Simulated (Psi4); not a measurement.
# BFH2Se (SMILES FB[SeH]): CCSD(T)/aug-cc-pVDZ

Aim: the energy change on altering one bond length of BFH2Se at CCSD(T)/aug-cc-pVDZ, from 2 runs. 

The calculation is run with Psi4 1.11.

### 1 The structure to begin with

BFH2Se has 5 atoms, charge 0, and is taken as a singlet. As SMILES, `FB[SeH]`. Geometry: relaxed at PBE0-D4/def2-TZVP.

Bond lengths: F1–B2 1.320 Å, B2–Se3 1.934 Å, B2–H4 1.194 Å, Se3–H5 1.467 Å. Angles: F1–B2–Se3 118.0°, F1–B2–H4 119.8°, Se3–B2–H4 122.2°, B2–Se3–H5 93.3°.

### 2 The energy at CCSD(T)/aug-cc-pVDZ

job.json

```json
{
 "schema_name": "qcschema_input",
 "schema_version": 1,
 "molecule": {
  "schema_name": "qcschema_molecule",
  "schema_version": 2,
  "symbols": ["F", "B", "Se", "H", "H"],
  "geometry": [-0.5402727, -3.07496235, 1.55770124, -0.524399, -1.00571224, 0.16440617, 2.08285613, 1.47398638, 0.80540127, -2.09173785, -0.71677312, -1.43146754, 1.16785075, 3.18418852, -1.17427581],
  "molecular_charge": 0,
  "molecular_multiplicity": 1,
  "fix_symmetry": "c1"
 },
 "driver": "energy",
 "model": {
  "method": "ccsd(t)",
  "basis": "aug-cc-pVDZ"
 },
 "keywords": {
  "reference": "rhf",
  "puream": true,
  "e_convergence": 1e-09,
  "d_convergence": 1e-08,
  "scf_type": "pk",
  "num_frozen_docc": 11
 }
}
```

Started as:

```sh
psi4 --qcschema job.json -n 1 --memory 1600MB
```

stdout, cut to the lines that bear on the results:

```text
[...]
  Running in c1 symmetry.
[...]
  Nuclear repulsion =  147.962724050100149
[...]
  Multiplicity = 1
[...]
  Nalpha       = 25
  Nbeta        = 25
[...]
   @RHF iter   2: -2525.13587607594718   -2.66158e-01   3.66604e-03 ADIIS/DIIS
[...]
   @RHF iter  12: -2525.18732360935155   -5.91172e-12   4.17638e-09 DIIS
[...]
      * MP2 total energy                      = -2525.620376078501977
[...]
      * CCSD total energy                     = -2525.645379461549055
[...]
      * CCSD(T) total energy                  = -2525.659062105731209
[...]
```

The result, in JSON:

```text
{
 "driver": "energy",
 "model": {
  "method": "ccsd(t)",
  "basis": "aug-cc-pVDZ"
 },
 "success": true,
 "return_result": -2525.659062105731,
 "properties": {
  "calcinfo_nbasis": 100,
  "calcinfo_nmo": 100,
  "calcinfo_nalpha": 25,
  "calcinfo_nbeta": 25,
  "calcinfo_natom": 5,
  "nuclear_repulsion_energy": 147.96272405010015,
  "return_energy": -2525.659062105731,
  "scf_one_electron_energy": -3811.4753804766156,
  "scf_two_electron_energy": 1138.3253328171643,
  "scf_dipole_moment": [-0.17725512969264834, 0.37529268247134917, -0.4134745728837903],
  "scf_total_energy": -2525.1873236093516,
  "scf_iterations": 12,
  "mp2_same_spin_correlation_energy": -0.1133066712938362,
  "mp2_opposite_spin_correlation_energy": -0.3197457978687607,
  "mp2_singles_energy": -7.74262875098743e-26,
  "mp2_doubles_energy": -0.4330524691625969,
  "mp2_correlation_energy": -0.4330524691625969,
  "mp2_total_energy": -2525.620376078502,
  "ccsd_same_spin_correlation_energy": -0.10479477431998296,
  "ccsd_opposite_spin_correlation_energy": -0.35326107788973377,
  "ccsd_singles_energy": 0.0,
  "ccsd_doubles_energy": -0.45805585220971673,
  "ccsd_correlation_energy": -0.4580558522097164,
  "ccsd_total_energy": -2525.645379461549,
  "ccsd_iterations": 16,
  "ccsd_prt_pr_correlation_energy": -0.4717384963920186,
  "ccsd_prt_pr_total_energy": -2525.659062105731
 }
}
```

Wall time 87 s (1 thread of Intel Xeon Platinum 8375C at 2.90GHz (Ice Lake), shared host); peak memory 0.78 GiB.

### 3 The distorted shape

bfh2se.py

```python
import psi4

psi4.set_memory('1600 MB')
psi4.set_num_threads(1)
psi4.set_output_file('run.log', False)

molecule = psi4.geometry("""
0 1
F
B 1 1.320116
Se 2 1.934037 1 117.99297
H 2 1.193509 1 119.80381 3 179.9982
H 3 2.6399 2 93.31751 4 0.00802
symmetry c1
""")

psi4.set_options({
    'basis': 'aug-cc-pVDZ',
    'puream': True,
    'e_convergence': 1e-09,
    'd_convergence': 1e-08,
    'scf_type': 'pk',
    'num_frozen_docc': 11,
})

e = psi4.energy("ccsd(t)", molecule=molecule)
print('E =', round(e, 9))
```

Started as:

```sh
python bfh2se.py
```

run.log, cut to the lines that bear on the results:

```text
[...]
  Running in c1 symmetry.
[...]
   @RHF iter   1: -2524.51730340433642   -3.19541e+00   9.65898e-03 DIIS/ADIIS
[...]
   @RHF iter  13: -2525.03493038094257   -6.23004e-11   1.36193e-08 DIIS
[...]
      * MP2 total energy                      = -2525.488415824808271
[...]
      * CCSD total energy                     = -2525.531437659023595
[...]
      * CCSD(T) total energy                  = -2525.552315385818929
```

On the terminal:

```text
E = -2525.552315386
```

It took 1.9 min on 1 thread of Intel Xeon Platinum 8375C at 2.90GHz (Ice Lake), shared host; peak memory 0.78 GiB.

### 4 Results

Level: CCSD(T)/aug-cc-pVDZ, 11 core orbitals frozen.

```
                                                          quantity           value
                                         first shape: total energy  -2525.65906 Eh
                  first shape: HOMO energy (Hartree–Fock orbitals)       -10.26 eV
                  first shape: LUMO energy (Hartree–Fock orbitals)         1.04 eV
                first shape: HOMO–LUMO gap (Hartree–Fock orbitals)        11.30 eV
         first shape: correlation energy (11 core orbitals frozen)      -471.7 mEh
                                       first shape: (T) correction      -13.68 mEh
                                        first shape: T1 diagnostic           0.013
                                     distorted shape: total energy  -2525.55232 Eh
              distorted shape: HOMO energy (Hartree–Fock orbitals)       -10.17 eV
              distorted shape: LUMO energy (Hartree–Fock orbitals)        -1.81 eV
            distorted shape: HOMO–LUMO gap (Hartree–Fock orbitals)         8.36 eV
     distorted shape: correlation energy (11 core orbitals frozen)      -517.4 mEh
                                   distorted shape: (T) correction      -20.88 mEh
                                    distorted shape: T1 diagnostic           0.020
energy change with the Se3–H5 bond stretched from 1.467 to 2.640 Å        2.905 eV
```

What this shows: One bond (distorted shape) is far stretched, which a spin-restricted single reference describes badly; perturbation theory on it can break down and give far too much correlation. With the Se3–H5 bond stretched from 1.467 to 2.640 Å the energy rises by 2.90 eV (67 kcal/mol). The first shape isn't relaxed at this level, so the change isn't measured from a minimum. A restricted reference can't describe the breaking bond well at this length. The triples (first shape) make up 2.9 % of the correlation energy. The triples (distorted shape) make up 4.0 % of the correlation energy.
